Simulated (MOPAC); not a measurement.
**PM6-D3H4 run of C2H3FSSi (SMILES FC1=C(S)[SiH2]1)**

What is the adiabatic ionisation energy of C2H3FSSi at PM6-D3H4? 

The results are computed with MOPAC 23.2.5.

2 further runs of the same task are left out: 2 set aside as unsound or not needed.

## Step 1: The system as given

C2H3FSSi has 8 atoms, charge 0, and is taken as a singlet. SMILES: `FC1=C(S)[SiH2]1`. All atoms were displaced at random from a relaxed shape. The run starts from this shape.

Bond lengths: F1–C2 1.329 Å, C2–C3 1.351 Å, C3–S4 1.724 Å, C2–Si5 1.791 Å, C3–Si5 1.836 Å, S4–H6 1.363 Å, Si5–H7 1.470 Å, Si5–H8 1.495 Å. Some angles: F1–C2–C3 133.1°, F1–C2–Si5 157.0°, C3–C2–Si5 69.9°, C2–C3–S4 142.7°, C2–C3–Si5 66.3°, S4–C3–Si5 150.9°, C2–Si5–C3 43.7°, C3–S4–H6 97.8°, C2–Si5–H7 121.3°, C2–Si5–H8 122.5°.

## Step 2: A geometry optimisation at PM6-D3H4

input.mop

```
PM6-D3H4 CYCLES=300 GRADIENTS PRECISE DISP GNORM=0.01 AUX(PRECISION=6) T=10M THREADS=1
C2H3FSSi

F      1.509889 1     1.600479 1     0.016881 1
C      0.812393 1     0.468802 1     0.010063 1
C     -0.511796 1     0.201335 1    -0.027758 1
S     -2.058247 1     0.950592 1    -0.166302 1
Si     0.541176 1    -1.300461 1     0.063496 1
H     -1.633960 1     2.245206 1    -0.197388 1
H      0.792872 1    -2.147658 1    -1.110583 1
H      0.617942 1    -2.086407 1     1.332399 1
```

Started as:

```sh
$ mopac input.mop
```

input.out, shortened:

```text
MOPAC v23.2.5
PM6-D3H4 CALCULATION RESULTS
[...]
 *  GNORM      - EXIT WHEN GRADIENT NORM DROPS BELOW 0.010
[...]
           Empirical Formula: C2 H3 F S Si  =     8 atoms
      MOLECULAR POINT GROUP   :   Cs
[...]
 CYCLE:     1 TIME:   0.008 TIME LEFT: 10.00M  GRAD.:    62.679 HEAT: -2.314482
[...]
 CYCLE:    39 TIME:   0.004 TIME LEFT: 10.00M  GRAD.:     0.008 HEAT: -4.552464
[...]
     SCF FIELD WAS ACHIEVED
[...]
                              SUM =         -4.55246 KCAL/MOL = FINAL HEAT OF FORMATION
          TOTAL ENERGY            =      -1002.65275 EV
          ELECTRONIC ENERGY       =      -2716.49881 EV
          CORE-CORE REPULSION     =       1713.84606 EV
          COSMO AREA              =        135.04 SQUARE ANGSTROMS
          COSMO VOLUME            =        127.01 CUBIC ANGSTROMS
          GRADIENT NORM           =          0.00794          =       0.00281 PER ATOM
          IONIZATION POTENTIAL    =          8.495440 EV
          HOMO LUMO ENERGIES (EV) =         -8.495 -0.482
          NO. OF FILLED LEVELS    =         14
          MOLECULAR WEIGHT        =        106.1896         POINT GROUP:  Cs
[...]
                             CARTESIAN COORDINATES
   1    F        1.376521826     1.635368693     0.009468472
   2    C        0.816198488     0.447005214     0.020185022
   3    C       -0.520130141     0.143060239    -0.046324638
   4    S       -1.976939254     0.998261194    -0.161913961
   5   Si        0.535166448    -1.332719802     0.068486777
   6    H       -1.546155417     2.277393977    -0.183807503
   7    H        0.815704881    -2.163748178    -1.099783737
   8    H        0.675118438    -2.076132341     1.318259628
           Empirical Formula: C2 H3 F S Si  =     8 atoms
      MOLECULAR POINT GROUP   :   Cs
[...]
              NET ATOMIC CHARGES AND DIPOLE CONTRIBUTIONS
  ATOM NO.   TYPE          CHARGE      No. of ELECS.   s-Pop       p-Pop       d-Pop
    1          F          -0.139961        7.1400     1.96533     5.17464
    2          C          -0.021973        4.0220     1.18793     2.83404
    3          C          -0.366968        4.3670     1.16585     3.20112
    4          S          -0.112575        6.1126     1.90633     4.06124     0.14500
    5         Si           0.463045        3.5370     1.15283     1.67557     0.70855
    6          H           0.173169        0.8268     0.82683
    7          H           0.002632        0.9974     0.99737
    8          H           0.002631        0.9974     0.99737
 DIPOLE           X         Y         Z       TOTAL
 POINT-CHG.     0.897    -3.062     0.163     3.195
 HYBRID        -0.011     1.009    -0.037     1.010
 SUM            0.887    -2.053     0.126     2.239
[...]
 * JOB ENDED NORMALLY *
[...]
```

Run time: 0.22 s. Hardware: 1 thread of Intel Xeon Platinum 8375C at 2.90GHz (Ice Lake), shared host.

Step by step:

```csv
step,energy from the first frame kept (eV),largest force (eV/Å)
0,0.0000,1.6208
2,-0.0599,0.5032
4,-0.0814,0.2881
6,-0.0878,0.1424
8,-0.0896,0.0810
10,-0.0921,0.1016
12,-0.0945,0.1080
14,-0.0964,0.0641
16,-0.0968,0.0178
18,-0.0969,0.0174
20,-0.0970,0.0127
22,-0.0970,0.0028
24,-0.0970,0.0017
26,-0.0970,0.0019
28,-0.0970,0.0009
30,-0.0970,0.0009
32,-0.0970,0.0006
34,-0.0970,0.0010
36,-0.0970,0.0003
38,-0.0970,0.0002
```

After the run. Bond lengths: F1–C2 1.314 Å, C2–C3 1.372 Å, C3–S4 1.693 Å, C2–Si5 1.802 Å, C3–Si5 1.818 Å, S4–H6 1.350 Å, Si5–H7 1.461 Å, Si5–H8 1.461 Å. Some angles: F1–C2–C3 128.0°, F1–C2–Si5 163.7°, C3–C2–Si5 68.3°, C2–C3–S4 136.8°, C2–C3–Si5 67.1°, S4–C3–Si5 156.0°, C2–Si5–C3 44.5°, C3–S4–H6 101.8°, C2–Si5–H7 120.7°, C2–Si5–H8 120.7°.

## Step 3: The doublet cation: a geometry optimisation at PM6-D3H4

calc.mop

```
CHARGE=1 DOUBLET CYCLES=300 DISP UHF GNORM=0.05 PM6-D3H4 AUX(PRECISION=9) THREADS=1
job C2H3FSSi

F      1.376522 1     1.635369 1     0.009468 1
C      0.816198 1     0.447005 1     0.020185 1
C     -0.520130 1     0.143060 1    -0.046325 1
S     -1.976939 1     0.998261 1    -0.161914 1
Si     0.535166 1    -1.332720 1     0.068487 1
H     -1.546155 1     2.277394 1    -0.183808 1
H      0.815705 1    -2.163748 1    -1.099784 1
H      0.675118 1    -2.076132 1     1.318260 1
```

Started as:

```sh
$ mopac calc.mop
```

calc.out, shortened:

```text
MOPAC v23.2.5
PM6-D3H4 CALCULATION RESULTS
[...]
 *  GNORM      - EXIT WHEN GRADIENT NORM DROPS BELOW 0.050
[...]
           Empirical Formula: C2 H3 F S Si  =     8 atoms
      MOLECULAR POINT GROUP   :   Cs
[...]
 CYCLE:     1 TIME:   0.012 TIME LEFT:  2.00D  GRAD.:   123.098 HEAT:  177.7381
[...]
 CYCLE:    24 TIME:   0.004 TIME LEFT:  2.00D  GRAD.:     0.046 HEAT:  172.5069
[...]
     SCF FIELD WAS ACHIEVED
[...]
                              SUM =        172.50694 KCAL/MOL = FINAL HEAT OF FORMATION
          TOTAL ENERGY            =       -994.97273 EV
          ELECTRONIC ENERGY       =      -2717.92438 EV
          CORE-CORE REPULSION     =       1722.95165 EV
          COSMO AREA              =        134.33 SQUARE ANGSTROMS
          COSMO VOLUME            =        126.45 CUBIC ANGSTROMS
          GRADIENT NORM           =          0.04616          =       0.01632 PER ATOM
          IONIZATION POTENTIAL    =         13.896785 EV
          ALPHA SOMO LUMO (EV)    =        -13.897 -4.927
          BETA  SOMO LUMO (EV)    =        -14.668 -6.805
          NO. OF ALPHA ELECTRONS  =         14
          NO. OF BETA  ELECTRONS  =         13
          MOLECULAR WEIGHT        =        106.1896         POINT GROUP:  Cs
[...]
              NET ATOMIC CHARGES AND DIPOLE CONTRIBUTIONS
  ATOM NO.   TYPE          CHARGE      No. of ELECS.   s-Pop       p-Pop       d-Pop
    1          F          -0.090699        7.0907     1.96411     5.12659
    2          C           0.231058        3.7689     1.25751     2.51143
    3          C          -0.812476        4.8125     1.16404     3.64844
    4          S           0.677580        5.3224     1.85423     3.25612     0.21206
    5         Si           0.812910        3.1871     1.14368     1.49213     0.55128
    6          H           0.136595        0.8634     0.86340
    7          H           0.022493        0.9775     0.97751
    8          H           0.022539        0.9775     0.97746
 DIPOLE           X         Y         Z       TOTAL
 POINT-CHG.    -2.117    -3.564     0.000     4.146
 HYBRID        -0.186     1.729    -0.072     1.741
 SUM           -2.304    -1.835    -0.072     2.946
[...]
                    (S**2)  =    0.787787
[...]
 * JOB ENDED NORMALLY *
[...]
```

Run time: 0.16 s. Hardware: 1 thread of Intel Xeon Platinum 8375C at 2.90GHz (Ice Lake), shared host.

Steps, from the record of the run:

```csv
step,energy from the first frame kept (eV),largest force (eV/Å)
0,0.0000,3.3474
1,-0.0876,3.6899
2,-0.0929,2.3899
3,-0.1808,1.4443
4,-0.2066,0.4708
5,-0.2138,0.2688
6,-0.2167,0.3425
7,-0.2200,0.2569
8,-0.2211,0.1004
9,-0.2215,0.0803
10,-0.2219,0.0778
11,-0.2235,0.1569
12,-0.2255,0.1416
13,-0.2262,0.0602
14,-0.2264,0.0412
15,-0.2265,0.0335
16,-0.2266,0.0240
17,-0.2267,0.0230
18,-0.2267,0.0218
19,-0.2268,0.0117
20,-0.2268,0.0039
21,-0.2268,0.0020
22,-0.2268,0.0012
23,-0.2268,0.0011
```

After the run. Bond lengths: F1–C2 1.293 Å, C2–C3 1.391 Å, C3–S4 1.595 Å, C2–Si5 1.863 Å, C3–Si5 1.870 Å, S4–H6 1.339 Å, Si5–H7 1.458 Å, Si5–H8 1.458 Å. Some angles: F1–C2–C3 124.7°, F1–C2–Si5 166.9°, C3–C2–Si5 68.4°, C2–C3–S4 141.8°, C2–C3–Si5 67.9°, S4–C3–Si5 150.3°, C2–Si5–C3 43.8°, C3–S4–H6 106.3°, C2–Si5–H7 117.5°, C2–Si5–H8 117.5°.

## Step 4: Outcome

At PM6-D3H4:

| quantity | value |
| --- | --- |
| run 1, PM6-D3H4: total energy at the end | -36.84681 Eh |
| run 1, PM6-D3H4: dipole moment | 2.24 D |
| run 1, PM6-D3H4: HOMO energy | -8.49 eV |
| run 1, PM6-D3H4: LUMO energy | -0.48 eV |
| run 1, PM6-D3H4: HOMO–LUMO gap | 8.01 eV |
| run 1, PM6-D3H4: dispersion energy | -1.89 kJ/mol |
| run 1, PM6-D3H4: heat of formation | -4.6 kcal/mol |
| doublet cation: total energy at the end | -36.56457 Eh |
| doublet cation: HOMO energy (over α and β) | -13.90 eV |
| doublet cation: LUMO energy (over α and β) | -6.80 eV |
| doublet cation: dispersion energy | -1.95 kJ/mol |
| doublet cation: heat of formation | 172.5 kcal/mol |
| doublet cation: ⟨S²⟩ | 0.788 |
| adiabatic ionisation energy (to the doublet cation, no zero-point term) | 7.678 eV |

**Reading.** The adiabatic ionisation energy (to the doublet cation, no zero-point term) is 7.68 eV (177 kcal/mol). The optimisation (run 1, PM6-D3H4) took 38 steps and changed the energy by -0.097 eV. The optimisation (doublet cation) took 23 steps and changed the energy by -0.227 eV.
